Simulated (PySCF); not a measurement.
# CH6ClGaSi: NMR shifts at several levels of theory

How much do the NMR shifts of CH6ClGaSi (`Cl[SiH2][CH2][GaH2]`) depend on the level of theory, and what does each level cost?

Programs: PySCF 2.14.0, with density-fitted response routines of our own. Each step states its level of theory. These are calculated values for one molecule in the gas phase, unless marked as measured. Atoms are numbered from 0 throughout.

1 further run of the same task is left out (for a known fault of the program). Runs told in other sessions of the task aren't counted.

## 1. Starting geometry

10 atoms, charge 0, multiplicity 1; geometry from: PBE0-D3(BJ)/def2-SVP.

Bonds of the start (Å): Cl0–Si1 2.14, Si1–C2 1.84, C2–Ga3 2.01, Si1–H4 1.49, Si1–H5 1.49, C2–H6 1.10, C2–H7 1.10, Ga3–H8 1.57, Ga3–H9 1.57.

## 2. NMR shieldings: HF/pcSseg-2

What the job is given:

```
{"job": {"kind": "nmr", "xc": "HF", "basis": "pcSseg-2", "pop": false}, "charge": 0, "multiplicity": 1}
Cl    -0.270995    -2.133075     0.257686
Si    -1.322173    -0.347183    -0.277447
C     -0.022263     0.957608    -0.173837
Ga     1.595160    -0.082313     0.416535
H     -2.428407    -0.242993     0.713694
H     -1.868655    -0.621206    -1.635081
H     -0.285732     1.728380     0.566268
H      0.151334     1.430570    -1.152265
H      1.905500    -0.138154     1.952889
H      2.595778    -0.568186    -0.689020
```

Level: GIAO HF/pcSseg-2 NMR shielding, non-relativistic, gas phase.

On the command line:

```console
> OMP_NUM_THREADS=1 python probes_run.py task.json out
```

One launch serves the whole session: the jobs run in the order shown.

Log:

```text
final grid: 80408 points
cycle   1  E = -2713.0846028625  dE = -4.760e-01  |g| = 6.449e-01  |ddm| = 2.168e+00
cycle   2  E = -2713.1350613567  dE = -5.046e-02  |g| = 4.656e-01  |ddm| = 5.146e-01
cycle   3  E = -2713.1500109511  dE = -1.495e-02  |g| = 7.064e-02  |ddm| = 1.593e-01
cycle   4  E = -2713.1512902793  dE = -1.279e-03  |g| = 2.124e-02  |ddm| = 8.203e-02
cycle   5  E = -2713.1514128857  dE = -1.226e-04  |g| = 3.995e-03  |ddm| = 2.172e-02
cycle   6  E = -2713.1514215783  dE = -8.693e-06  |g| = 9.869e-04  |ddm| = 7.301e-03
cycle   7  E = -2713.1514223712  dE = -7.929e-07  |g| = 3.536e-04  |ddm| = 2.406e-03
cycle   8  E = -2713.1514224565  dE = -8.530e-08  |g| = 1.210e-04  |ddm| = 7.768e-04
cycle   9  E = -2713.1514224654  dE = -8.832e-09  |g| = 2.577e-05  |ddm| = 2.498e-04
cycle  10  E = -2713.1514224659  dE = -5.380e-10  |g| = 7.120e-06  |ddm| = 6.623e-05
converged SCF energy = -2713.1514224659

GIAO shielding tensors (ppm)
atom      isotropic    diamagn.    paramagn.     s11        s22        s33       span
  0 Cl     986.491    1149.261    -162.770    900.746    993.150   1065.578    164.832
  1 Si     382.588     872.539    -489.951    322.292    398.155    427.317    105.025
  2 C      199.533     244.798     -45.265    174.891    202.021    221.688     46.797
  3 Ga    1524.530    2637.333   -1112.803   1506.225   1509.287   1558.078     51.853
  4 H       26.637      27.937      -1.300     22.726     24.856     32.328      9.602
  5 H       26.637      27.911      -1.274     22.702     24.857     32.352      9.650
  6 H       31.348      29.663       1.684     27.030     27.501     39.512     12.482
  7 H       31.313      29.675       1.638     27.021     27.496     39.422     12.401
  8 H       26.778      28.992      -2.215     20.906     22.692     36.735     15.829
  9 H       26.778      28.983      -2.205     20.902     22.692     36.741     15.839
```

Wall time 21 s (1 thread of Arm Neoverse V1, shared host); peak memory 1.1 GiB.

The references, computed at this level on geometries of the same kind, shield at (ppm): 1H TMS 31.68, 13C TMS 191.5, 29Si TMS 383.0, 71Ga GaH4- 1831, 35Cl HCl 945. Their shielding less the atom's gives the shift. The references are single molecules in the gas phase. Shifts against hydride references such as AlH4− lie on their own scale. Atoms listed in one row are averaged.

| atoms | environment | σ (ppm) | δ (ppm) |
| --- | --- | --- | --- |
| C2 | sp3 CH2 bonded to Ga and Si | 199.5 | -8.1 |
| H4, H5 | hydrogen on a silicon bonded to C, Cl | 26.64 | 5.05 |
| H8, H9 | hydrogen on a Ga bonded to C | 26.78 | 4.90 |
| H6, H7 | hydrogen on an sp3 CH2 bonded to Ga and Si | 31.33 | 0.35 |
| Cl0 | chlorine bonded to Si | 986 | -42 |
| Si1 | silicon bonded to C, Cl, 2 H | 382.6 | 0.4 |
| Ga3 | Ga bonded to C, 2 H | 1525 | 306 |

## 3. Shielding tensors: LDA/pcSseg-2

The job, as its differences from that of step 2:

```diff
@@ -1,2 +1,2 @@
-{"job": {"kind": "nmr", "xc": "HF", "basis": "pcSseg-2", "pop": false}, "charge": 0, "multiplicity": 1}
+{"job": {"kind": "nmr", "xc": "LDA", "basis": "pcSseg-2", "pop": false}, "charge": 0, "multiplicity": 1}
 Cl    -0.270995    -2.133075     0.257686
```

With the program's defaults for keys left out, this is: GIAO LDA/pcSseg-2 NMR shielding, non-relativistic, gas phase.

Log:

```text
coarse grid: 40160 points
cycle   1  E = -2710.1658989323  dE = -4.136e-01  |g| = 1.644e+00  |ddm| = 2.361e+00
cycle   2  E = -2709.7230741196  dE =  4.428e-01  |g| = 2.648e+00  |ddm| = 1.406e+00
cycle   3  E = -2710.3551658602  dE = -6.321e-01  |g| = 1.928e-01  |ddm| = 1.069e+00
cycle   4  E = -2710.3583004939  dE = -3.135e-03  |g| = 1.367e-01  |ddm| = 2.536e-01
cycle   5  E = -2710.3632622031  dE = -4.962e-03  |g| = 2.435e-02  |ddm| = 1.200e-01
cycle   6  E = -2710.3633912888  dE = -1.291e-04  |g| = 5.639e-03  |ddm| = 2.318e-02
cycle   7  E = -2710.3633988105  dE = -7.522e-06  |g| = 1.846e-03  |ddm| = 7.278e-03
final grid: 80408 points
cycle   8  E = -2710.3633819861  dE =  1.420e-06  |g| = 3.045e-03  |ddm| = 5.393e-03
cycle   9  E = -2710.3633771228  dE =  4.863e-06  |g| = 5.380e-03  |ddm| = 8.081e-03
cycle  10  E = -2710.3633845039  dE = -7.381e-06  |g| = 5.011e-04  |ddm| = 4.776e-03
cycle  11  E = -2710.3633845540  dE = -5.012e-08  |g| = 9.113e-05  |ddm| = 4.342e-04
cycle  12  E = -2710.3633845563  dE = -2.295e-09  |g| = 1.852e-05  |ddm| = 9.423e-05
cycle  13  E = -2710.3633845564  dE = -7.458e-11  |g| = 2.011e-06  |ddm| = 1.453e-05
converged SCF energy = -2710.3633845564

GIAO shielding tensors (ppm)
atom      isotropic    diamagn.    paramagn.     s11        s22        s33       span
  0 Cl     920.005    1148.211    -228.206    809.029    942.792   1008.194    199.164
  1 Si     291.519     877.141    -585.622    213.278    310.541    350.737    137.459
  2 C      176.793     246.942     -70.149    136.026    187.247    207.105     71.079
  3 Ga    1131.879    2637.653   -1505.775   1026.676   1035.934   1333.026    306.350
  4 H       24.533      27.018      -2.485     20.649     23.285     29.667      9.018
  5 H       24.536      26.994      -2.458     20.617     23.281     29.710      9.093
  6 H       29.534      29.076       0.458     25.877     26.478     36.247     10.369
  7 H       29.480      29.080       0.401     25.848     26.479     36.114     10.266
  8 H       24.286      27.395      -3.110     18.477     21.033     33.348     14.871
  9 H       24.288      27.389      -3.101     18.473     21.032     33.358     14.884
```

Run time: 37 s. Hardware: 1 thread of Arm Neoverse V1, shared host; peak memory 0.89 GiB.

Key values: δ C2 3.5, Cl0 22, Si1 11.5, Ga3 529, H8 6.48, H4 6.24 ppm (means over like atoms).

## 4. Shielding tensors: PBE/pcSseg-2

The job, as its differences from that of step 3:

```diff
@@ -1,2 +1,2 @@
-{"job": {"kind": "nmr", "xc": "LDA", "basis": "pcSseg-2", "pop": false}, "charge": 0, "multiplicity": 1}
+{"job": {"kind": "nmr", "xc": "PBE", "basis": "pcSseg-2", "pop": false}, "charge": 0, "multiplicity": 1}
 Cl    -0.270995    -2.133075     0.257686
```

Method: GIAO PBE/pcSseg-2 NMR shielding, non-relativistic, gas phase.

Log:

```text
coarse grid: 40160 points
cycle   1  E = -2715.5306115060  dE = -4.148e-01  |g| = 1.536e+00  |ddm| = 2.362e+00
cycle   2  E = -2715.1526807353  dE =  3.779e-01  |g| = 2.464e+00  |ddm| = 1.362e+00
cycle   3  E = -2715.7071460254  dE = -5.545e-01  |g| = 1.615e-01  |ddm| = 9.998e-01
cycle   4  E = -2715.7093425133  dE = -2.196e-03  |g| = 1.102e-01  |ddm| = 2.185e-01
cycle   5  E = -2715.7126558371  dE = -3.313e-03  |g| = 2.144e-02  |ddm| = 1.043e-01
cycle   6  E = -2715.7127608004  dE = -1.050e-04  |g| = 4.547e-03  |ddm| = 1.885e-02
cycle   7  E = -2715.7127648884  dE = -4.088e-06  |g| = 1.882e-03  |ddm| = 5.935e-03
final grid: 80408 points
cycle   8  E = -2715.7127690007  dE =  1.467e-06  |g| = 3.175e-03  |ddm| = 5.347e-03
cycle   9  E = -2715.7127642161  dE =  4.785e-06  |g| = 5.597e-03  |ddm| = 7.861e-03
cycle  10  E = -2715.7127715530  dE = -7.337e-06  |g| = 4.350e-04  |ddm| = 4.604e-03
cycle  11  E = -2715.7127715912  dE = -3.817e-08  |g| = 6.890e-05  |ddm| = 3.991e-04
cycle  12  E = -2715.7127715926  dE = -1.400e-09  |g| = 1.286e-05  |ddm| = 7.390e-05
cycle  13  E = -2715.7127715926  dE = -3.593e-11  |g| = 2.260e-06  |ddm| = 9.845e-06
converged SCF energy = -2715.7127715926

GIAO shielding tensors (ppm)
atom      isotropic    diamagn.    paramagn.     s11        s22        s33       span
  0 Cl     921.122    1148.704    -227.582    810.488    940.716   1012.162    201.675
  1 Si     316.638     876.630    -559.992    243.422    336.959    369.534    126.112
  2 C      177.630     245.830     -68.200    140.853    186.456    205.580     64.727
  3 Ga    1221.447    2637.902   -1416.455   1148.351   1154.135   1361.855    213.504
  4 H       25.227      27.682      -2.455     21.335     23.922     30.423      9.087
  5 H       25.227      27.653      -2.427     21.302     23.918     30.460      9.158
  6 H       30.108      29.319       0.788     26.484     27.027     36.812     10.328
  7 H       30.060      29.323       0.737     26.460     27.030     36.691     10.230
  8 H       25.134      28.234      -3.099     19.261     21.776     34.366     15.106
  9 H       25.136      28.224      -3.088     19.257     21.775     34.375     15.118
```

Run time: 42 s. Hardware: 1 thread of Arm Neoverse V1, shared host; peak memory 1.1 GiB.

In short: δ C2 1.8, Cl0 13, Si1 6.8, Ga3 456, H8 6.04, H4 5.95 ppm (means over like atoms).

## 5. Nuclear shieldings: BLYP/pcSseg-2

The job, as its differences from that of step 4:

```diff
@@ -1,2 +1,2 @@
-{"job": {"kind": "nmr", "xc": "PBE", "basis": "pcSseg-2", "pop": false}, "charge": 0, "multiplicity": 1}
+{"job": {"kind": "nmr", "xc": "BLYP", "basis": "pcSseg-2", "pop": false}, "charge": 0, "multiplicity": 1}
 Cl    -0.270995    -2.133075     0.257686
```

With the program's defaults for keys left out, this is: GIAO BLYP/pcSseg-2 NMR shielding, non-relativistic, gas phase.

Log:

```text
coarse grid: 40160 points
cycle   1  E = -2716.2431450346  dE = -3.975e-01  |g| = 1.582e+00  |ddm| = 2.352e+00
cycle   2  E = -2715.8142273816  dE =  4.289e-01  |g| = 2.570e+00  |ddm| = 1.465e+00
cycle   3  E = -2716.4372574518  dE = -6.230e-01  |g| = 1.688e-01  |ddm| = 1.081e+00
cycle   4  E = -2716.4396729570  dE = -2.416e-03  |g| = 1.235e-01  |ddm| = 2.362e-01
cycle   5  E = -2716.4437494971  dE = -4.077e-03  |g| = 2.388e-02  |ddm| = 1.121e-01
cycle   6  E = -2716.4438836833  dE = -1.342e-04  |g| = 4.754e-03  |ddm| = 2.111e-02
cycle   7  E = -2716.4438880427  dE = -4.359e-06  |g| = 2.107e-03  |ddm| = 6.437e-03
final grid: 80408 points
cycle   8  E = -2716.4438833046  dE =  1.913e-06  |g| = 3.614e-03  |ddm| = 5.980e-03
cycle   9  E = -2716.4438770930  dE =  6.212e-06  |g| = 6.408e-03  |ddm| = 8.935e-03
cycle  10  E = -2716.4438865466  dE = -9.454e-06  |g| = 4.932e-04  |ddm| = 5.264e-03
cycle  11  E = -2716.4438865971  dE = -5.047e-08  |g| = 7.849e-05  |ddm| = 4.412e-04
cycle  12  E = -2716.4438865989  dE = -1.830e-09  |g| = 1.524e-05  |ddm| = 8.289e-05
cycle  13  E = -2716.4438865990  dE = -5.184e-11  |g| = 2.531e-06  |ddm| = 1.068e-05
converged SCF energy = -2716.4438865990

GIAO shielding tensors (ppm)
atom      isotropic    diamagn.    paramagn.     s11        s22        s33       span
  0 Cl     909.541    1149.062    -239.521    790.768    931.831   1006.025    215.257
  1 Si     304.845     876.168    -571.323    230.450    326.323    357.763    127.313
  2 C      171.630     245.277     -73.647    133.501    181.654    199.734     66.233
  3 Ga    1202.110    2637.081   -1434.971   1116.448   1143.521   1346.361    229.913
  4 H       25.533      27.878      -2.345     21.646     24.252     30.701      9.055
  5 H       25.532      27.851      -2.319     21.612     24.246     30.737      9.124
  6 H       30.335      29.858       0.477     26.917     27.428     36.661      9.744
  7 H       30.290      29.862       0.428     26.895     27.430     36.545      9.650
  8 H       25.342      28.228      -2.886     19.470     22.014     34.544     15.074
  9 H       25.344      28.221      -2.877     19.466     22.013     34.552     15.086
```

It took 42 s on 1 thread of Arm Neoverse V1, shared host; peak memory 1.1 GiB.

In short: δ C2 3.4, Cl0 11, Si1 4.8, Ga3 458, H8 6.03, H4 5.84 ppm (means over like atoms).

## 6. NMR shieldings: BP86/pcSseg-2

The job, as its differences from that of step 5:

```diff
@@ -1,2 +1,2 @@
-{"job": {"kind": "nmr", "xc": "BLYP", "basis": "pcSseg-2", "pop": false}, "charge": 0, "multiplicity": 1}
+{"job": {"kind": "nmr", "xc": "BP86", "basis": "pcSseg-2", "pop": false}, "charge": 0, "multiplicity": 1}
 Cl    -0.270995    -2.133075     0.257686
```

Level: GIAO BP86/pcSseg-2 NMR shielding, non-relativistic, gas phase.

Log:

```text
coarse grid: 40160 points
cycle   1  E = -2716.5653629042  dE = -4.117e-01  |g| = 1.533e+00  |ddm| = 2.345e+00
cycle   2  E = -2716.1883325821  dE =  3.770e-01  |g| = 2.467e+00  |ddm| = 1.355e+00
cycle   3  E = -2716.7419154048  dE = -5.536e-01  |g| = 1.576e-01  |ddm| = 9.957e-01
cycle   4  E = -2716.7440791114  dE = -2.164e-03  |g| = 1.037e-01  |ddm| = 2.103e-01
cycle   5  E = -2716.7470279432  dE = -2.949e-03  |g| = 2.151e-02  |ddm| = 1.004e-01
cycle   6  E = -2716.7471338407  dE = -1.059e-04  |g| = 4.603e-03  |ddm| = 1.855e-02
cycle   7  E = -2716.7471375676  dE = -3.727e-06  |g| = 1.847e-03  |ddm| = 5.788e-03
final grid: 80408 points
cycle   8  E = -2716.7471353142  dE =  1.305e-06  |g| = 3.149e-03  |ddm| = 5.375e-03
cycle   9  E = -2716.7471304258  dE =  4.888e-06  |g| = 5.543e-03  |ddm| = 7.682e-03
cycle  10  E = -2716.7471377127  dE = -7.287e-06  |g| = 4.257e-04  |ddm| = 4.509e-03
cycle  11  E = -2716.7471377747  dE = -6.202e-08  |g| = 6.764e-05  |ddm| = 3.897e-04
cycle  12  E = -2716.7471377699  dE =  4.869e-09  |g| = 1.224e-05  |ddm| = 7.285e-05
cycle  13  E = -2716.7471377699  dE = -4.229e-11  |g| = 2.316e-06  |ddm| = 9.249e-06
converged SCF energy = -2716.7471377699

GIAO shielding tensors (ppm)
atom      isotropic    diamagn.    paramagn.     s11        s22        s33       span
  0 Cl     920.487    1148.813    -228.326    809.750    941.311   1010.401    200.651
  1 Si     315.152     876.720    -561.568    242.067    335.651    367.740    125.673
  2 C      177.029     246.288     -69.259    140.228    186.086    204.774     64.546
  3 Ga    1207.358    2637.860   -1430.501   1128.181   1140.432   1353.462    225.281
  4 H       25.305      27.711      -2.406     21.423     23.985     30.509      9.086
  5 H       25.306      27.684      -2.378     21.390     23.981     30.546      9.157
  6 H       30.167      29.504       0.664     26.565     27.116     36.821     10.256
  7 H       30.121      29.507       0.614     26.542     27.119     36.701     10.159
  8 H       25.133      28.171      -3.038     19.262     21.784     34.353     15.092
  9 H       25.134      28.163      -3.029     19.258     21.783     34.362     15.104
```

It took 42 s on 1 thread of Arm Neoverse V1, shared host; peak memory 1.1 GiB.

In short: δ C2 2.1, Cl0 10, Si1 6.9, Ga3 457, H8 6.10, H4 5.93 ppm (means over like atoms).

## 7. Shielding tensors: OPBE/pcSseg-2

The job, as its differences from that of step 6:

```diff
@@ -1,2 +1,2 @@
-{"job": {"kind": "nmr", "xc": "BP86", "basis": "pcSseg-2", "pop": false}, "charge": 0, "multiplicity": 1}
+{"job": {"kind": "nmr", "xc": "OPBE", "basis": "pcSseg-2", "pop": false}, "charge": 0, "multiplicity": 1}
 Cl    -0.270995    -2.133075     0.257686
```

With the program's defaults for keys left out, this is: GIAO OPBE/pcSseg-2 NMR shielding, non-relativistic, gas phase.

Log:

```text
coarse grid: 40160 points
cycle   1  E = -2716.7426713355  dE = -4.922e-01  |g| = 1.140e+00  |ddm| = 2.415e+00
cycle   2  E = -2716.5415909494  dE =  2.011e-01  |g| = 1.734e+00  |ddm| = 1.129e+00
cycle   3  E = -2716.8529739160  dE = -3.114e-01  |g| = 1.494e-01  |ddm| = 7.931e-01
cycle   4  E = -2716.8554239105  dE = -2.450e-03  |g| = 6.625e-02  |ddm| = 1.606e-01
cycle   5  E = -2716.8566039132  dE = -1.180e-03  |g| = 1.535e-02  |ddm| = 7.529e-02
cycle   6  E = -2716.8566590730  dE = -5.516e-05  |g| = 4.039e-03  |ddm| = 1.410e-02
cycle   7  E = -2716.8566621051  dE = -3.032e-06  |g| = 1.683e-03  |ddm| = 4.169e-03
final grid: 80408 points
cycle   8  E = -2716.8567028538  dE =  9.778e-07  |g| = 2.889e-03  |ddm| = 4.808e-03
cycle   9  E = -2716.8566993368  dE =  3.517e-06  |g| = 5.075e-03  |ddm| = 5.909e-03
cycle  10  E = -2716.8567047260  dE = -5.389e-06  |g| = 3.414e-04  |ddm| = 3.484e-03
cycle  11  E = -2716.8567047542  dE = -2.819e-08  |g| = 4.185e-05  |ddm| = 3.614e-04
cycle  12  E = -2716.8567047548  dE = -5.493e-10  |g| = 9.565e-06  |ddm| = 5.166e-05
converged SCF energy = -2716.8567047548

GIAO shielding tensors (ppm)
atom      isotropic    diamagn.    paramagn.     s11        s22        s33       span
  0 Cl     934.558    1149.421    -214.864    831.438    947.636   1024.600    193.162
  1 Si     349.362     876.992    -527.630    282.616    367.952    397.519    114.903
  2 C      185.254     245.221     -59.967    153.514    191.571    210.678     57.163
  3 Ga    1301.429    2640.467   -1339.039   1247.110   1267.740   1389.437    142.327
  4 H       25.406      27.933      -2.527     21.545     24.006     30.667      9.122
  5 H       25.406      27.897      -2.491     21.513     24.004     30.701      9.189
  6 H       30.238      28.581       1.657     26.408     26.894     37.411     11.003
  7 H       30.194      28.585       1.608     26.388     26.899     37.294     10.907
  8 H       25.533      28.912      -3.379     19.632     22.005     34.961     15.329
  9 H       25.534      28.894      -3.360     19.628     22.004     34.968     15.341
```

Run time: 40 s. Hardware: 1 thread of Arm Neoverse V1, shared host; peak memory 1.1 GiB.

In short: δ C2 -0.8, Cl0 10, Si1 6.2, Ga3 394, H4 5.79, H8 5.67 ppm (means over like atoms).

## 8. NMR shieldings: KT2/pcSseg-2

The job, as its differences from that of step 7:

```diff
@@ -1,2 +1,2 @@
-{"job": {"kind": "nmr", "xc": "OPBE", "basis": "pcSseg-2", "pop": false}, "charge": 0, "multiplicity": 1}
+{"job": {"kind": "nmr", "xc": "KT2", "basis": "pcSseg-2", "pop": false}, "charge": 0, "multiplicity": 1}
 Cl    -0.270995    -2.133075     0.257686
```

Level: GIAO KT2/pcSseg-2 NMR shielding, non-relativistic, gas phase.

Log:

```text
coarse grid: 40160 points
cycle   1  E = -2731.1183596939  dE = -4.507e-01  |g| = 8.367e-01  |ddm| = 2.258e+00
cycle   2  E = -2730.9552504461  dE =  1.631e-01  |g| = 1.288e+00  |ddm| = 1.070e+00
cycle   3  E = -2731.2039158646  dE = -2.487e-01  |g| = 1.415e-01  |ddm| = 7.621e-01
cycle   4  E = -2731.2069087371  dE = -2.993e-03  |g| = 6.235e-02  |ddm| = 1.567e-01
cycle   5  E = -2731.2079113375  dE = -1.003e-03  |g| = 1.620e-02  |ddm| = 7.205e-02
cycle   6  E = -2731.2079774950  dE = -6.616e-05  |g| = 3.829e-03  |ddm| = 1.478e-02
cycle   7  E = -2731.2079800367  dE = -2.542e-06  |g| = 1.438e-03  |ddm| = 3.668e-03
final grid: 80408 points
cycle   8  E = -2731.2079758214  dE =  7.263e-07  |g| = 2.609e-03  |ddm| = 3.593e-03
cycle   9  E = -2731.2079729585  dE =  2.863e-06  |g| = 4.756e-03  |ddm| = 4.880e-03
cycle  10  E = -2731.2079771393  dE = -4.181e-06  |g| = 2.730e-04  |ddm| = 2.963e-03
cycle  11  E = -2731.2079771595  dE = -2.022e-08  |g| = 4.049e-05  |ddm| = 2.967e-04
cycle  12  E = -2731.2079771600  dE = -5.512e-10  |g| = 8.620e-06  |ddm| = 5.110e-05
converged SCF energy = -2731.2079771600

GIAO shielding tensors (ppm)
atom      isotropic    diamagn.    paramagn.     s11        s22        s33       span
  0 Cl     930.872    1150.561    -219.690    822.768    951.808   1018.039    195.271
  1 Si     344.022     878.772    -534.751    270.460    365.090    396.515    126.055
  2 C      180.147     246.377     -66.229    143.541    188.891    208.010     64.469
  3 Ga    1269.914    2642.608   -1372.694   1189.605   1204.949   1415.188    225.583
  4 H       25.250      27.572      -2.322     21.345     23.953     30.451      9.106
  5 H       25.251      27.545      -2.294     21.312     23.949     30.491      9.179
  6 H       30.082      29.568       0.514     26.425     26.992     36.830     10.405
  7 H       30.034      29.570       0.464     26.400     26.995     36.708     10.307
  8 H       25.142      28.174      -3.032     19.384     21.830     34.211     14.827
  9 H       25.144      28.167      -3.023     19.381     21.829     34.221     14.841
```

Run time: 40 s. Hardware: 1 thread of Arm Neoverse V1, shared host; peak memory 1.1 GiB.

In short: δ C2 2.1, Cl0 12, Si1 7.0, Ga3 450, H8 6.03, H4 5.93 ppm (means over like atoms).

(Part 1 of 2 ends here.)
